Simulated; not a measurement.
**InSiH3OF (SMILES [F][In][O][SiH3]): UBLYP/def2-SVP (core potential)**

Aim: the vertical doublet–quartet gap of InSiH3OF at UBLYP/def2-SVP (core potential), from 2 runs. 

The results are computed with an electronic-structure code.

99 further runs of the same task are left out: 99 set aside as unsound or not needed. Runs told in other sessions of the task aren't counted.

## 1. Starting point

The species is InSiH3OF (7 atoms), meant as a doublet with charge 0. SMILES: `[F][In][O][SiH3]`. The coordinates come from a PBE0-D4/def2-TZVP relaxation. This is one conformer, not always the lowest.

Bond lengths: F1–In2 1.963 Å, In2–O3 1.987 Å, O3–Si4 1.637 Å, Si4–H5 1.488 Å, Si4–H6 1.490 Å, Si4–H7 1.490 Å. Angles: F1–In2–O3 115.7°, In2–O3–Si4 134.9°, O3–Si4–H5 108.3°, O3–Si4–H6 111.6°, O3–Si4–H7 111.5°, H5–Si4–H6 108.7°, H5–Si4–H7 108.7°, H6–Si4–H7 107.9°.

## 2. The energy at UBLYP/def2-SVP (core potential)

molecule.yaml reads:

```yaml
basis:
  gaussian: {orbitals: def2-SVP}
crystal:
  periodic: [false, false, false]
  atoms:
    - symbol: F
      position_ang: [-0.133500, -2.447500, 1.820600]
    - symbol: In
      position_ang: [-0.761200, -2.248400, -0.028200]
    - symbol: O
      position_ang: [-0.475400, -0.461700, -0.849100]
    - symbol: Si
      position_ang: [0.186800, 0.948700, -0.346200]
    - symbol: H
      position_ang: [0.075900, 1.937000, -1.452700]
    - symbol: H
      position_ang: [-0.518200, 1.488800, 0.850500]
    - symbol: H
      position_ang: [1.625500, 0.783000, 0.005100]
magnetization: {spin_polarized: true, initial_magnetization: 1}
hamiltonian: {xc: {name: BLYP}}
accuracy: high
output: {orbitals: {seedname: orbitals}}
```

Started as:

```sh
$ dft run molecule.yaml --threads 1 --pin off --max-ram 3480MiB --events-out events.jsonl --progress --plain --runs-dir runs
```

The log of the run:

```text
Warning: RAYON_NUM_THREADS=1 ignored (pool sized by the plan → 1); use --threads N
Functional definition: BLYP
  name "BLYP"
  parameter beta = 0.0042
  parameter a = 0.04918
  parameter b = 0.132
  parameter c = 0.2533
  parameter d = 0.349
  exchange = b88_x(beta = beta)
  correlation = lyp_c(a = a, b = b, c = c, d = d)
1966 factors; integrals over basis functions are off by at most 6.7e-9 eV
mean field evaluation 1: about -17845.7748 eV, gradient 5.4e1 eV
mean field evaluation 2: about -17702.2176 eV, gradient 1.6e2 eV
mean field evaluation 4: about -17852.3619 eV, gradient 3.6e1 eV
mean field evaluation 8: about -17857.1575 eV, gradient 2.7e-1 eV
mean field evaluation 16: about -17857.1579 eV, gradient 4.0e-5 eV
mean field evaluation 32: about -17856.9880 eV, gradient 5.0e0 eV
mean field -17857.15789110 eV, -656.2384484814 hartree, gradient 7.5e-8 eV, S^2 0.751188; 2 other end points of the search recorded, 0 dependent functions left out
reference -17857.15794605 eV, -656.2384505011 hartree; 28, 27 occupied and 59, 60 virtual orbitals, 1966 factors
Total energy: -17857.15794605 eV, -656.2384505011 hartree
```

Run time: 6.3 s. Hardware: 1 thread of Intel Xeon 6975P-C (Granite Rapids), shared host; peak memory 0.31 GiB.

## 3. The quartet, same level

run.yaml reads:

```yaml
basis:
  gaussian: {orbitals: def2-SVP}
crystal:
  periodic: [false, false, false]
  atoms:
    - {symbol: F, position_ang: [-0.133500, -2.447500, 1.820600]}
    - {symbol: In, position_ang: [-0.761200, -2.248400, -0.028200]}
    - {symbol: O, position_ang: [-0.475400, -0.461700, -0.849100]}
    - {symbol: Si, position_ang: [0.186800, 0.948700, -0.346200]}
    - {symbol: H, position_ang: [0.075900, 1.937000, -1.452700]}
    - {symbol: H, position_ang: [-0.518200, 1.488800, 0.850500]}
    - {symbol: H, position_ang: [1.625500, 0.783000, 0.005100]}
magnetization: {spin_polarized: true, initial_magnetization: 3}
hamiltonian: {xc: {name: BLYP}}
accuracy: high
output: {orbitals: {seedname: orbitals}}
```

Started as:

```sh
$ dft run run.yaml --threads 1 --pin off --max-ram 3480MiB --events-out events.jsonl --progress --plain --runs-dir runs
```

The log of the run, cut to the lines that bear on the results:

```text
Warning: RAYON_NUM_THREADS=1 ignored (pool sized by the plan → 1); use --threads N
[... 2 set-up lines as earlier in the session ...]
[...]
1966 factors; integrals over basis functions are off by at most 6.7e-9 eV
[...]
mean field -17851.85506937 eV, -656.0435733773 hartree, gradient 3.2e-8 eV, S^2 3.753974; 10 other end points of the search recorded, 0 dependent functions left out
reference -17851.85512410 eV, -656.0435753885 hartree; 29, 26 occupied and 58, 61 virtual orbitals, 1966 factors
Total energy: -17851.85512410 eV, -656.0435753885 hartree
```

Run time: 21 s. Hardware: 1 thread of Intel Xeon 6975P-C (Granite Rapids), shared host; peak memory 0.32 GiB.

## 4. Summary of results

At UBLYP/def2-SVP (core potential):

```
                                        quantity          value
                           doublet: total energy  -656.23845 Eh
     doublet: HOMO energy (highest over α and β)       -6.05 eV
      doublet: LUMO energy (lowest over α and β)       -5.29 eV
                                   doublet: ⟨S²⟩          0.751
                           quartet: total energy  -656.04358 Eh
     quartet: HOMO energy (highest over α and β)       -2.06 eV
                                   quartet: ⟨S²⟩          3.754
vertical energy of the quartet above the doublet       5.303 eV
```

**Reading.** At this shape the quartet lies 5.30 eV (512 kJ/mol) above the doublet.
